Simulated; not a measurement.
**LuSb: a single-point run**

The task is a single-point run on LuSb. The structure is shown as the input types it. The cell is built on a prototype (NiAs type) and needn't be the phase found in nature.

Program: an electronic-structure code. Level of theory: density functional or hybrid calculation with the settings of its input, plane waves (as first typed). These are calculated values, not measurements.

2 further runs of the same task are left out: 1 for a known fault of the program, 1 that didn't finish.

## (1) Starting point

It takes space group P6_3/mmc (No. 194, hexagonal). Conventional cell: a = 4.293 Å, b = 4.293 Å, c = 7.216 Å, α = 90.00°, β = 90.00°, γ = 120.00°. Lu (site symmetry -3m) is surrounded by 6 Sb at 3.07 Å. Sb (site symmetry -6m2) has 6 Lu at 3.07 Å as nearest neighbours.

The input asks for a charge of -0.05 e on the cell.

Structure file:

```
CELL_PARAMETERS angstrom
4.29349 0.00000 0.00000
-2.14675 3.71827 0.00000
0.00000 0.00000 7.21640
ATOMIC_POSITIONS crystal
Lu 0.00000 0.00000 0.00000
Lu 0.00000 0.00000 0.50000
Sb 0.33333 0.66667 0.25000
Sb 0.66667 0.33333 0.75000
```

## (2) The run

input.yaml reads:

```yaml
crystal:
  lattice:
    - [4.2934907102, 0.0, 0.0]
    - [-2.1467453551, 3.7182720259, 0.0]
    - [0.0, 0.0, 7.2164042443]
  atoms:
    - { symbol: Lu, position: [0.0, 0.0, 0.0] }
    - { symbol: Lu, position: [0.0, 0.0, 0.5] }
    - { symbol: Sb, position: [0.3333333333, 0.6666666667, 0.25] }
    - { symbol: Sb, position: [0.6666666667, 0.3333333333, 0.75] }
kpoints:
  mp_grid: { grid: [6, 6, 4] }
hamiltonian:
  xc: pbe
scf:
  occupations: { method: fermi_dirac, width: 0.02 }
  n_extra_bands: 5
  max_iter: 61
output:
  forces: true
  stress: true
  eigenvalues: true
total_charge: -0.05
```

Command:

```
$ dft run input.yaml --threads 4 --pin off --max-ram 3686MiB --backend cpu --events-out ev --progress --plain --runs-dir out
```

What happens when this is run?

The program finished normally. That alone doesn't make the input a sound one.

In the input, total_charge is -0.05. With this charge the calculation describes a differently charged system.

Run again and compare: delete total_charge (the default then holds).

Cost: of two timed runs behind this (inputs of 4 atoms), the shorter needed 2.2 s of wall time and the longer 2.4 s, on 4 threads (processor not recorded). Of these: PBE single point, 2.2 s. The program was a development build.
